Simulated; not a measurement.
# NiS2 (3R (MoS2) bulk type): maximally localised Wannier functions, part 3 of 4

Where do the localised orbitals of NiS2 (3R (MoS2) bulk type) sit, how far are they spread, and how do the settings change that? The runs, in order: PBE, anion s p, 6×6×6; PBE, anion s p, 4×4×4; PBE, anion s p, 8×8×8; PBE, anion p, 6×6×6; PBE, metal d and anion p, 6×6×6; PBE, metal d and anion p, disentangled, 6×6×6; PBE, metal d, 6×6×6; r2SCAN, anion s p, 6×6×6; r2SCAN, metal d, 6×6×6; r2SCAN, metal d and anion p, disentangled, 6×6×6 (level, trial orbitals, Wannier mesh).

Plane waves, PAW; no spin polarisation.

## Step 7: PBE, metal d and anion p, disentangled, 6×6×6

Contents of input.yaml:

```yaml
crystal:
  lattice:
    - [1.7255317181, 0.996236202, 4.9172995063]
    - [-1.7255317181, 0.996236202, 4.9172995063]
    - [0.0, -1.9924724039, 4.9172995063]
  atoms:
    - { symbol: Ni, position: [-3.1406e-05, -3.1406e-05, -3.1406e-05] }
    - { symbol: S, position: [0.4072587151, 0.4072587151, 0.4072587151] }
    - { symbol: S, position: [0.2594393576, 0.2594393576, 0.2594393576] }
kpoints:
  mp_grid: { grid: [6, 6, 6] }
  band_path:
    path:
      - [[0.0, 0.0, 0.0], [-0.5, -0.5, -0.5], [-0.5, -0.1940306966068, -0.8059693033932]]
      - [[-0.1940306966068, 0.1940306966068, -0.5], [-1.740633807934e-17, 1.793315838137e-17, -0.5], [0.0, 0.0, 0.0], [2.52907151139e-17, 0.3470153483034, -0.3470153483034]]
      - [[-0.3470153483034, 3.586631676274e-17, -0.6529846516966], [-0.5, -3.481267615867e-17, -0.5], [0.0, 0.0, 0.0]]
    npoints: 10
hamiltonian:
  xc: pbe
scf:
  occupations: { method: fermi_dirac, width: 0.02 }
  n_extra_bands: 11
output:
  forces: false
  stress: false
  eigenvalues: true
  wannier:
    kmesh: [6, 6, 6]
    projections: [{ species: Ni, l: d, shell: 3 }, { species: S, l: p, shell: 3 }]
    minimise: true
    write_hr: true
    conv_tol: 1.0e-08
    max_iter: 3000
    disentanglement: { window: [-0.22, 18.78], frozen_window: [3.78, 10.78] }
```

Launch:

```sh
> dft run input.yaml --threads 4 --pin off --max-ram 3686MiB --backend cpu --events-out ev --progress --plain --runs-dir out
```

The log of the run:

```text
Warning: RAYON_NUM_THREADS=4 ignored (pool sized by the plan → 4); use --threads N
basis.fft_grid_basis auto: the FFT boxes are laid along the combinations [[1, 0, -1], [0, 1, -1], [0, 0, 1]] of the cell's own vectors, 3.451, 3.451 and 5.306 Å long. The dense box has 24×24×36 points. Along the cell's own vectors, as sized, it would have 36×36×36, 2.25 times as many. Of the 6 symmetry operations that the crystal satisfies within crystal.symmetry.tolerance (time reversal apart; of a slab, those that keep its plane) the dense box along the cell's own vectors carries 6, and the one as laid loses 4 of those. basis.fft_grid_basis: typed keeps the cell's own vectors: state it where this run's energies or levels are differenced outside the engine with another run's, or held beside a run that keeps those vectors.
scf.n_extra_bands = 11 over 15 filled bands (N_el = 30.0): the run solves 26 bands
Engine: dft, aarch64-unknown-linux-gnu
Pseudopotentials: kind: paw
Pseudopotential: Ni, paw, valence charge 18, recommended cutoff 420 eV (normal), Ni.paw
Pseudopotential: S, paw, valence charge 6, recommended cutoff 420 eV (normal), S.paw
Functional definition: PBE
  parameter kappa = 0.804
  parameter beta = 0.06672455060314922
  exchange = pbe_x(kappa = kappa, mu = beta*pi^2/3)
  correlation = pbe_c(beta = beta)
Crystal: 3 atoms, lattice volume = 50.718 Å³
Basis set: ecut = 420 eV, 989 PW (Γ), FFT grids on a1−a3, a2−a3, a3
Bands: 26, of which v1, the nominal top of the filled ones, is band 15 counted from 1 (14 counted from 0)
Symmetry: 6 space group operations
Space group: R3m (ITA 160), of the structure as read, at distance tolerance 3.7e-5 Å
k-points: 32 of 216 (time reversal used)
Non-local potential: Ni, projectors of the file, l = 0: 3, l = 1: 2, l = 2: 3, l = 3: 1
Non-local potential: S, projectors of the file, l = 0: 2, l = 1: 2, l = 2: 2
PAW form: soft (Blöchl's): semilocal exchange-correlation on the pseudo side does not see the compensation charge
PAW one-centre angular grid: Ni, 590 points (default); XC on 64 Gauss nodes
PAW one-centre angular grid: S, 110 points (default); XC on 64 Gauss nodes
Initial density: superposition of atomic densities (neutral atoms: chi_scale 0, normalization atom), corrected by the library's trained network
Initial wavefunctions: pseudopotential atomic-orbital guess
Functional: x = pbe(κ = 0.804, μ = 0.2195149727645171), c = pbe(β = 0.06672455060314922)
SCF iter   1: F=—  HF=-7644.061594 eV  |F-HF|=—  |Δ(HF+E_count)|=         —  Δρ=2.18e-2  dr2=2.13e-1  ethr=1.77e-3  ⟨swp⟩=6.0  Hψ=4271  notcnv=0  defer=21
preconditioner: auto → LDOS  [metal: Δε(μ)=0.023 eV  Ē_g=13.449 eV  σ=0.020 eV  W_gap=0.29  n_scr=14 (ndim 8)  ℏωp=24.5 eV  f_vac=0.024  D(μ)=2.19/eV (n_scr^D=22)  β→1.0]
SCF iter   2: F=—  HF=-7644.045206 eV  |F-HF|=—  |Δ(HF+E_count)|=   1.64e-2  Δρ=5.11e-3  dr2=2.52e-2  ethr=7.09e-4  ⟨swp⟩=2.0  Hψ=1336  notcnv=0  defer=99
SCF iter   3: F=—  HF=-7644.046204 eV  |F-HF|=—  |Δ(HF+E_count)|=   9.98e-4  Δρ=9.23e-3  dr2=3.02e-2  ethr=8.40e-5  ⟨swp⟩=3.3  Hψ=1553  notcnv=0  defer=99
SCF iter   4: F=—  HF=-7644.041463 eV  |F-HF|=—  |Δ(HF+E_count)|=   4.74e-3  Δρ=1.18e-3  dr2=3.65e-4  ethr=8.40e-5  ⟨swp⟩=2.1  Hψ=1184  notcnv=0  defer=99
SCF iter   5: F=—  HF=-7644.041707 eV  |F-HF|=—  |Δ(HF+E_count)|=   2.44e-4  Δρ=4.04e-4  dr2=6.69e-5  ethr=1.22e-6  ⟨swp⟩=2.3  Hψ=1151  notcnv=0  defer=99
SCF iter   6: F=—  HF=-7644.041735 eV  |F-HF|=—  |Δ(HF+E_count)|=   2.77e-5  Δρ=8.74e-5  dr2=2.68e-6  ethr=2.23e-7  ⟨swp⟩=1.0  Hψ=746  notcnv=0  defer=99
SCF iter   7: F=—  HF=-7644.041739 eV  |F-HF|=—  |Δ(HF+E_count)|=   3.60e-6  Δρ=2.68e-5  dr2=4.03e-7  ethr=8.93e-9  ⟨swp⟩=2.6  Hψ=1079  notcnv=0  defer=99
SCF iter   8: F=-7644.041739 eV  HF=-7644.041739 eV  |F-HF|=1.65e-9  |Δ(HF+E_count)|=   2.24e-7  Δρ=4.79e-6  dr2=8.41e-9  ethr=3.33e-10  ⟨swp⟩=6.9  Hψ=2999  notcnv=0
SCF 1 converged in 8 iterations: F = -7644.041739 eV  dr2 = 8.41e-9
NSCF: frozen V_eff on 73 k-points
NSCF: frozen V_eff on 34 k-points
the Wannier pass solved 34 of the 216 points of its mesh, and has the states at the others by symmetry: states obtained by the crystal's operations at points that were solved too leave a residual of 2.67e-13 eV (read by the count's bands and the next), within 5.56e-6 eV
NSCF: frozen V_eff on 34 k-points
the Wannier pass solved 34 of the 216 points of its mesh, and has the states at the others by symmetry: states obtained by the crystal's operations at points that were solved too leave a residual of 2.95e-13 eV (read by the count's bands and the next), within 5.56e-6 eV
SCF converged after 8 iterations
Free energy (F): -7644.041739 eV
Harris-Foulkes:  -7644.041739 eV  (|F-HF|=1.65e-9)
Internal energy: -7644.038641 eV  (E = F + TS)
E sigma→0 (E₀):  -7644.040190 eV
Entropy (-TS):   -0.003098 eV (-1.033 meV/atom)
Fermi energy:    9.516422 eV
--- Per-component energies (eV) ---
  E_band       = -432.527067
  E_kinetic    = 497.007506
  E_local      = -5730.734540  (includes V_loc(G=0)·N_el)
  E_nonlocal   = 696.490977
  E_hartree    = 2463.930980
  E_xc         = -278.585448
  E_vxc        = -283.765806  (∫ρ·V_xc dr)
  E_paw        = -2832.642110  (= ΣΔE_a)
  E_vpaw       = -539.392888  (= ΣTr[D̂ρ^β])
  E_aug_tail   = 0.000472  (compensation charges beyond the density's cutoff)
  E_ewald      = -2459.506479
  E_smearing   = -0.003098  (= −TS)
  E_closure    = -0.000000  (closes the sum)
  Σ components = -7644.041739   (vs F -7644.041739, Δ=0.00e0)
--- Band table (eV; the first three rows and the last of 32) ---
  k-point 0: bands = ["-94.3543", "-55.1144", "-54.5972", "-54.5972", "-7.6315", "-2.9805", "1.8203", "4.2950", "4.2950", "5.9711", "5.9711", "7.6057", "9.6111", "9.6111", "9.7131", "9.7131", "11.5402", "12.3131", "16.1473", "16.1473", "17.0763", "18.4474", "19.5290", "19.5290", "21.2794", "21.2794"]
  k-point 1: bands = ["-94.3543", "-55.1143", "-54.5982", "-54.5975", "-7.4030", "-2.8802", "2.0688", "3.7555", "4.4123", "5.7459", "5.8022", "7.4710", "8.5693", "8.8375", "9.1628", "9.7476", "11.8913", "13.5215", "15.7720", "17.0728", "17.1704", "18.0787", "19.1292", "19.9253", "20.6510", "21.3837"]
  k-point 2: bands = ["-94.3542", "-55.1141", "-54.6001", "-54.5980", "-6.8833", "-2.6556", "2.1488", "3.1146", "4.6915", "5.2973", "5.3545", "7.0273", "7.8076", "7.9328", "8.2900", "9.8869", "11.7567", "13.8234", "14.8473", "16.6175", "18.4526", "18.9896", "19.8824", "20.8111", "22.1617", "22.5387"]
  k-point 31: bands = ["-94.3543", "-55.1144", "-54.5972", "-54.5972", "-7.3833", "-3.9653", "3.9692", "4.2386", "4.2386", "6.0281", "6.0281", "7.8970", "8.6027", "9.5314", "9.5314", "9.9344", "9.9344", "12.0125", "15.8954", "15.8954", "16.5587", "19.0904", "19.0904", "21.2349", "21.2349", "21.2889"]
Wannier search: line search 1 of at most 3000: gauge-dependent spread (as the search counts it) 0.5379421 Å², largest recent change 1.5e-1 Å² and fall left 6.3e-5 Å² against conv_tol 1.0e-8 Å², 0 stops escaped
WARN: <dir> 156 periodic images of 156 elements of H(R) lie 4.88e-4 to 1.95e-3 Å beyond their element's nearest image, near the 9.77e-4 Å window within which an element is shared among its images; whether they share it moves the interpolated H(k) by 2.9e-3 eV (Frobenius norm, root mean square over the Brillouin zone); at the model's own mesh points H(k) does not change
```

It took 6.8 s on 4 threads of Arm Neoverse V1, shared host; peak memory 0.42 GiB.

The windows are typed on the program's own energy scale, on which the last band filled by count tops at 9.83 eV (the bands overlap, so it is not filled everywhere).

The head of wannier.spreads.toml:

```toml
omega_i_ang2 = 12.405030041225274
omega_d_ang2 = 0.011562419536396001
omega_od_ang2 = 0.5259207646767512
omega_total_ang2 = 12.942513225438422
least_projectability = 0.5751817772707838
b_vectors_match_mmn = true
n_iter = 52
converged = true
rejected_fitted_steps = 1
dis_converged = true
dis_n_iter = 129
dis_n_moved = 0
dis_level_miss = 0.0022247137826816683
```

The functions (centres in Å, on-site energies from the highest level of the last filled band):

| n | x | y | z | spread (Å²) | on-site (eV) | nearest atoms | distance (Å) |
| --- | --- | --- | --- | --- | --- | --- | --- |
| 1 | 0.000 | 0.000 | -0.001 | 0.562 | -2.938 | Ni1 | 0.00 |
| 2 | -0.010 | -0.018 | 0.001 | 0.563 | -2.401 | Ni1 | 0.02 |
| 3 | 0.010 | 0.018 | 0.001 | 0.563 | -2.401 | Ni1 | 0.02 |
| 4 | -0.024 | -0.045 | 0.000 | 0.666 | -2.547 | Ni1 | 0.05 |
| 5 | 0.024 | 0.045 | 0.000 | 0.666 | -2.547 | Ni1 | 0.05 |
| 6 | -0.001 | 0.001 | 6.127 | 1.783 | -2.592 | S2 | 0.12 |
| 7 | 0.025 | 0.043 | 5.944 | 1.590 | -4.187 | S2 | 0.08 |
| 8 | -0.023 | -0.044 | 5.944 | 1.590 | -4.187 | S2 | 0.08 |
| 9 | 0.000 | 0.000 | 3.724 | 1.781 | -2.621 | S3 | 0.10 |
| 10 | 0.025 | 0.047 | 3.894 | 1.589 | -4.200 | S3 | 0.09 |
| 11 | -0.024 | -0.047 | 3.894 | 1.589 | -4.200 | S3 | 0.09 |

The largest hoppings ⟨m, 0|H|n, R⟩, one of each Hermitian pair (signs follow the phases of the functions):

| m | n | R | distance (Å) | t (eV) |
| --- | --- | --- | --- | --- |
| 6 | 9 | 0 0 0 | 2.40 | 3.159 |
| 8 | 11 | 0 0 0 | 2.05 | -1.446 |
| 7 | 10 | 0 0 0 | 2.05 | -1.446 |
| 11 | 3 | 0 0 1 | 2.18 | -0.965 |
| 10 | 2 | 1 0 0 | 2.18 | -0.948 |
| 8 | 3 | 0 0 1 | 2.19 | 0.946 |
| 7 | 2 | 1 0 0 | 2.19 | 0.936 |
| 7 | 3 | 0 1 0 | 2.24 | -0.658 |

Interpolated bands at the corners of the path, eV from the highest level of the last filled band (the lowest 3 left out):

| point | e4 | e5 | e6 | e7 | e8 | e9 | e10 | e11 |
| --- | --- | --- | --- | --- | --- | --- | --- | --- |
| Γ | -3.86 | -3.86 | -2.22 | -0.22 | -0.22 | -0.12 | -0.12 | 1.75 |
| T | -3.80 | -3.80 | -1.93 | -1.23 | -0.30 | -0.30 | 0.10 | 0.10 |
| H_2 | -5.47 | -4.10 | -3.00 | -2.88 | -2.58 | -1.68 | -0.27 | 1.53 |
| H_0 | -5.47 | -4.10 | -3.00 | -2.88 | -2.58 | -1.68 | -0.27 | 1.53 |
| L | -4.78 | -4.65 | -2.87 | -2.40 | -2.11 | -1.95 | 0.11 | 1.81 |
| Γ | -3.86 | -3.86 | -2.22 | -0.22 | -0.22 | -0.12 | -0.12 | 1.75 |
| S_0 | -5.36 | -4.03 | -2.98 | -2.93 | -2.66 | -1.69 | -0.30 | 1.62 |
| S_2 | -5.36 | -4.03 | -2.98 | -2.92 | -2.66 | -1.69 | -0.30 | 1.62 |
| F | -4.91 | -4.46 | -2.88 | -2.44 | -2.34 | -2.05 | 0.69 | 0.94 |
| Γ | -3.86 | -3.86 | -2.22 | -0.22 | -0.22 | -0.12 | -0.12 | 1.75 |

Along the path each interpolated band stays within 0.21, 0.08, 0.01, 0.00, 0.00, 0.00, 0.02, 0.03, 0.02, 0.01, 0.22 eV of the nearest computed level, from the lowest band up; bands outside the frozen window needn't match, and between the mesh's points a coarse mesh lets the others stray too.

## Step 8: PBE, metal d, 6×6×6

Changes to input.yaml since step 7:

```diff
@@ -21,3 +21,3 @@
   occupations: { method: fermi_dirac, width: 0.02 }
-  n_extra_bands: 11
+  n_extra_bands: 6
 output:
@@ -28,3 +28,3 @@
     kmesh: [6, 6, 6]
-    projections: [{ species: Ni, l: d, shell: 3 }, { species: S, l: p, shell: 3 }]
+    projections: [{ species: Ni, l: d, shell: 3 }]
     minimise: true
@@ -33,2 +33 @@
     max_iter: 3000
-    disentanglement: { window: [-0.22, 18.78], frozen_window: [3.78, 10.78] }
```

Launch:

```sh
> dft run input.yaml --threads 4 --pin off --max-ram 3686MiB --backend cpu --events-out ev --progress --plain --runs-dir out
```

The log of the run:

```text
Warning: RAYON_NUM_THREADS=4 ignored (pool sized by the plan → 4); use --threads N
basis.fft_grid_basis auto: the FFT boxes are laid along the combinations [[1, 0, -1], [0, 1, -1], [0, 0, 1]] of the cell's own vectors, 3.451, 3.451 and 5.306 Å long. The dense box has 24×24×36 points. Along the cell's own vectors, as sized, it would have 36×36×36, 2.25 times as many. Of the 6 symmetry operations that the crystal satisfies within crystal.symmetry.tolerance (time reversal apart; of a slab, those that keep its plane) the dense box along the cell's own vectors carries 6, and the one as laid loses 4 of those. basis.fft_grid_basis: typed keeps the cell's own vectors: state it where this run's energies or levels are differenced outside the engine with another run's, or held beside a run that keeps those vectors.
scf.n_extra_bands = 6 over 15 filled bands (N_el = 30.0): the run solves 21 bands
[... 9 set-up lines as earlier in the session ...]
Crystal: 3 atoms, lattice volume = 50.718 Å³
Basis set: ecut = 420 eV, 989 PW (Γ), FFT grids on a1−a3, a2−a3, a3
Bands: 21, of which v1, the nominal top of the filled ones, is band 15 counted from 1 (14 counted from 0)
[... 2 set-up lines as earlier in the session ...]
k-points: 32 of 216 (time reversal used)
[... 8 set-up lines as earlier in the session ...]
SCF iter   1: F=—  HF=-7644.061564 eV  |F-HF|=—  |Δ(HF+E_count)|=         —  Δρ=2.14e-2  dr2=2.07e-1  ethr=1.77e-3  ⟨swp⟩=6.2  Hψ=3585  notcnv=0  defer=1
preconditioner: auto → LDOS  [metal: Δε(μ)=0.023 eV  Ē_g=10.381 eV  σ=0.020 eV  W_gap=0.29  n_scr=14 (ndim 8)  ℏωp=24.5 eV  f_vac=0.024  D(μ)=2.19/eV (n_scr^D=22)  β→1.0]
SCF iter   2: F=—  HF=-7644.043916 eV  |F-HF|=—  |Δ(HF+E_count)|=   1.76e-2  Δρ=4.92e-3  dr2=2.24e-2  ethr=6.89e-4  ⟨swp⟩=2.0  Hψ=1081  notcnv=0  defer=34
SCF iter   3: F=—  HF=-7644.047746 eV  |F-HF|=—  |Δ(HF+E_count)|=   3.83e-3  Δρ=9.78e-3  dr2=3.41e-2  ethr=7.48e-5  ⟨swp⟩=3.1  Hψ=1282  notcnv=0  defer=34
SCF iter   4: F=—  HF=-7644.041489 eV  |F-HF|=—  |Δ(HF+E_count)|=   6.26e-3  Δρ=1.22e-3  dr2=3.92e-4  ethr=7.48e-5  ⟨swp⟩=2.1  Hψ=1065  notcnv=0  defer=34
SCF iter   5: F=—  HF=-7644.041705 eV  |F-HF|=—  |Δ(HF+E_count)|=   2.16e-4  Δρ=3.66e-4  dr2=5.57e-5  ethr=1.31e-6  ⟨swp⟩=2.1  Hψ=901  notcnv=0  defer=34
SCF iter   6: F=—  HF=-7644.041736 eV  |F-HF|=—  |Δ(HF+E_count)|=   3.08e-5  Δρ=6.86e-5  dr2=1.51e-6  ethr=1.86e-7  ⟨swp⟩=2.0  Hψ=901  notcnv=0  defer=34
SCF iter   7: F=—  HF=-7644.041739 eV  |F-HF|=—  |Δ(HF+E_count)|=   2.47e-6  Δρ=2.31e-5  dr2=3.04e-7  ethr=5.03e-9  ⟨swp⟩=2.2  Hψ=1000  notcnv=0  defer=34
SCF iter   8: F=-7644.041739 eV  HF=-7644.041739 eV  |F-HF|=1.44e-9  |Δ(HF+E_count)|=   1.73e-7  Δρ=4.00e-6  dr2=7.28e-9  ethr=3.33e-10  ⟨swp⟩=6.1  Hψ=2017  notcnv=0
SCF 1 converged in 8 iterations: F = -7644.041739 eV  dr2 = 7.28e-9
NSCF: frozen V_eff on 73 k-points
NSCF: frozen V_eff on 34 k-points
the Wannier pass solved 34 of the 216 points of its mesh, and has the states at the others by symmetry: states obtained by the crystal's operations at points that were solved too leave a residual of 2.11e-13 eV (read by the count's bands and the next), within 5.56e-6 eV
SCF converged after 8 iterations
Free energy (F): -7644.041739 eV
Harris-Foulkes:  -7644.041739 eV  (|F-HF|=1.44e-9)
Internal energy: -7644.038641 eV  (E = F + TS)
E sigma→0 (E₀):  -7644.040190 eV
Entropy (-TS):   -0.003098 eV (-1.033 meV/atom)
Fermi energy:    9.516418 eV
--- Per-component energies (eV) ---
  E_band       = -432.527195
  E_kinetic    = 497.007526
  E_local      = -5730.735470  (includes V_loc(G=0)·N_el)
  E_nonlocal   = 696.491165
  E_hartree    = 2463.931695
  E_xc         = -278.585446
  E_vxc        = -283.765800  (∫ρ·V_xc dr)
  E_paw        = -2832.642104  (= ΣΔE_a)
  E_vpaw       = -539.393058  (= ΣTr[D̂ρ^β])
  E_aug_tail   = 0.000472  (compensation charges beyond the density's cutoff)
  E_ewald      = -2459.506479
  E_smearing   = -0.003098  (= −TS)
  E_closure    = -0.000000  (closes the sum)
  Σ components = -7644.041739   (vs F -7644.041739, Δ=0.00e0)
--- Band table (eV; the first three rows and the last of 32) ---
  k-point 0: bands = ["-94.3543", "-55.1144", "-54.5972", "-54.5972", "-7.6315", "-2.9805", "1.8203", "4.2950", "4.2950", "5.9711", "5.9711", "7.6057", "9.6111", "9.6111", "9.7131", "9.7131", "11.5402", "12.3131", "16.1473", "16.1473", "17.0763"]
  k-point 1: bands = ["-94.3543", "-55.1143", "-54.5982", "-54.5975", "-7.4030", "-2.8802", "2.0688", "3.7555", "4.4123", "5.7459", "5.8022", "7.4710", "8.5693", "8.8375", "9.1628", "9.7476", "11.8913", "13.5215", "15.7720", "17.0728", "17.1704"]
  k-point 2: bands = ["-94.3542", "-55.1141", "-54.6002", "-54.5980", "-6.8833", "-2.6556", "2.1488", "3.1146", "4.6915", "5.2973", "5.3545", "7.0273", "7.8076", "7.9328", "8.2900", "9.8869", "11.7567", "13.8234", "14.8473", "16.6175", "18.4526"]
  k-point 31: bands = ["-94.3543", "-55.1144", "-54.5972", "-54.5972", "-7.3833", "-3.9653", "3.9692", "4.2386", "4.2386", "6.0281", "6.0281", "7.8970", "8.6027", "9.5314", "9.5314", "9.9344", "9.9344", "12.0125", "15.8954", "15.8954", "16.5587"]
Wannier search: line search 1 of at most 3000: gauge-dependent spread (as the search counts it) 0.5928473 Å², largest recent change 1.4e-1 Å² and fall left 1.8e-4 Å² against conv_tol 1.0e-8 Å², 0 stops escaped
WARN: <dir> 30 periodic images of 30 elements of H(R) lie 4.88e-4 to 1.95e-3 Å beyond their element's nearest image, near the 9.77e-4 Å window within which an element is shared among its images; whether they share it moves the interpolated H(k) by 4.4e-3 eV (Frobenius norm, root mean square over the Brillouin zone); at the model's own mesh points H(k) does not change
```

Wall time 3.3 s (4 threads of Arm Neoverse V1, shared host); peak memory 0.35 GiB.

wannier.win, as written (k points left out):

```
! dft wannier90 interface
! projections by site (counted from 0) and shell: 0 3D
! states of the run's bands (counted from 1): combinations of 7-15
! their least projectability: 0.5086
num_bands = 5
num_wann  = 5
num_iter  = 2000
conv_tol = 1e-8
conv_window = 5
guiding_centres = true
write_hr = true

begin unit_cell_cart
Ang
  1.725531718122858  0.9962362019701364  4.917299506296623
  -1.725531718122858  0.9962362019701364  4.917299506296623
  0.0  -1.9924724038902726  4.917299506306753
end unit_cell_cart

begin atoms_frac
Ni  -3.1406e-5  -3.1406e-5  -3.1406e-5
S  0.4072587151  0.4072587151  0.4072587151
S  0.2594393576  0.2594393576  0.2594393576
end atoms_frac

mp_grid = 6 6 6
```

wannier.win names the bands that the functions span: combinations of 7-15 (counted from 1; 15 are filled by count, though the bands overlap). Combinations are drawn from entangled bands, so such a model needn't follow any one band.

The head of wannier.spreads.toml:

```toml
omega_i_ang2 = 11.365854469005967
omega_d_ang2 = 0.10619710913680938
omega_od_ang2 = 0.48593465701582067
omega_total_ang2 = 11.957986235158597
least_projectability = 0.5086479864830165
b_vectors_match_mmn = true
n_iter = 46
converged = true
rejected_fitted_steps = 1
```

The functions (centres in Å, on-site energies from the highest level of the last filled band):

| n | x | y | z | spread (Å²) | on-site (eV) | nearest atoms | distance (Å) |
| --- | --- | --- | --- | --- | --- | --- | --- |
| 1 | -0.004 | 0.003 | 0.006 | 1.125 | -2.663 | Ni1 | 0.01 |
| 2 | -0.087 | -0.288 | -0.034 | 3.722 | -3.733 | Ni1 | 0.30 |
| 3 | 0.085 | 0.291 | -0.033 | 3.721 | -3.729 | Ni1 | 0.30 |
| 4 | -0.026 | -0.052 | 0.008 | 1.694 | -2.275 | Ni1 | 0.06 |
| 5 | 0.031 | 0.049 | 0.008 | 1.694 | -2.275 | Ni1 | 0.06 |

The largest hoppings ⟨m, 0|H|n, R⟩, one of each Hermitian pair (signs follow the phases of the functions):

| m | n | R | distance (Å) | t (eV) |
| --- | --- | --- | --- | --- |
| 3 | 2 | 1 0 -1 | 2.87 | -0.531 |
| 3 | 2 | 0 1 -1 | 3.07 | 0.455 |
| 3 | 2 | 1 -1 0 | 3.33 | 0.352 |
| 2 | 2 | 1 -1 0 | 3.45 | -0.257 |
| 3 | 3 | 1 -1 0 | 3.45 | 0.223 |
| 2 | 3 | 1 -1 0 | 3.67 | -0.207 |
| 3 | 3 | 0 1 -1 | 3.45 | -0.200 |
| 2 | 2 | 0 1 -1 | 3.45 | 0.165 |
| 5 | 4 | 1 -1 0 | 3.40 | -0.148 |
| 5 | 4 | 0 1 -1 | 3.39 | -0.148 |
| 5 | 4 | 1 0 -1 | 3.34 | 0.142 |
| 4 | 5 | 1 -1 0 | 3.51 | 0.133 |
| 4 | 5 | 0 1 -1 | 3.51 | 0.133 |
| 4 | 4 | 1 1 -2 | 5.98 | -0.131 |

Interpolated bands at the corners of the path, eV from the highest level of the last filled band:

| point | e1 | e2 | e3 | e4 | e5 |
| --- | --- | --- | --- | --- | --- |
| Γ | -5.32 | -5.32 | -3.78 | -3.78 | -2.26 |
| T | -3.81 | -3.81 | -3.45 | -3.45 | -2.14 |
| H_2 | -5.30 | -3.07 | -2.94 | -2.71 | -1.72 |
| H_0 | -5.32 | -3.07 | -2.94 | -2.69 | -1.72 |
| L | -4.65 | -2.88 | -2.41 | -2.33 | -1.99 |
| Γ | -5.32 | -5.32 | -3.78 | -3.78 | -2.26 |
| S_0 | -5.32 | -3.00 | -2.95 | -2.67 | -1.74 |
| S_2 | -5.32 | -3.00 | -2.95 | -2.66 | -1.73 |
| F | -4.46 | -2.89 | -2.46 | -2.44 | -2.07 |
| Γ | -5.32 | -5.32 | -3.78 | -3.78 | -2.26 |

Along the path each interpolated band stays within 0.77, 0.82, 0.76, 0.75, 0.43 eV of the nearest computed level, from the lowest band up.

(Continued in part 4 of 4.)
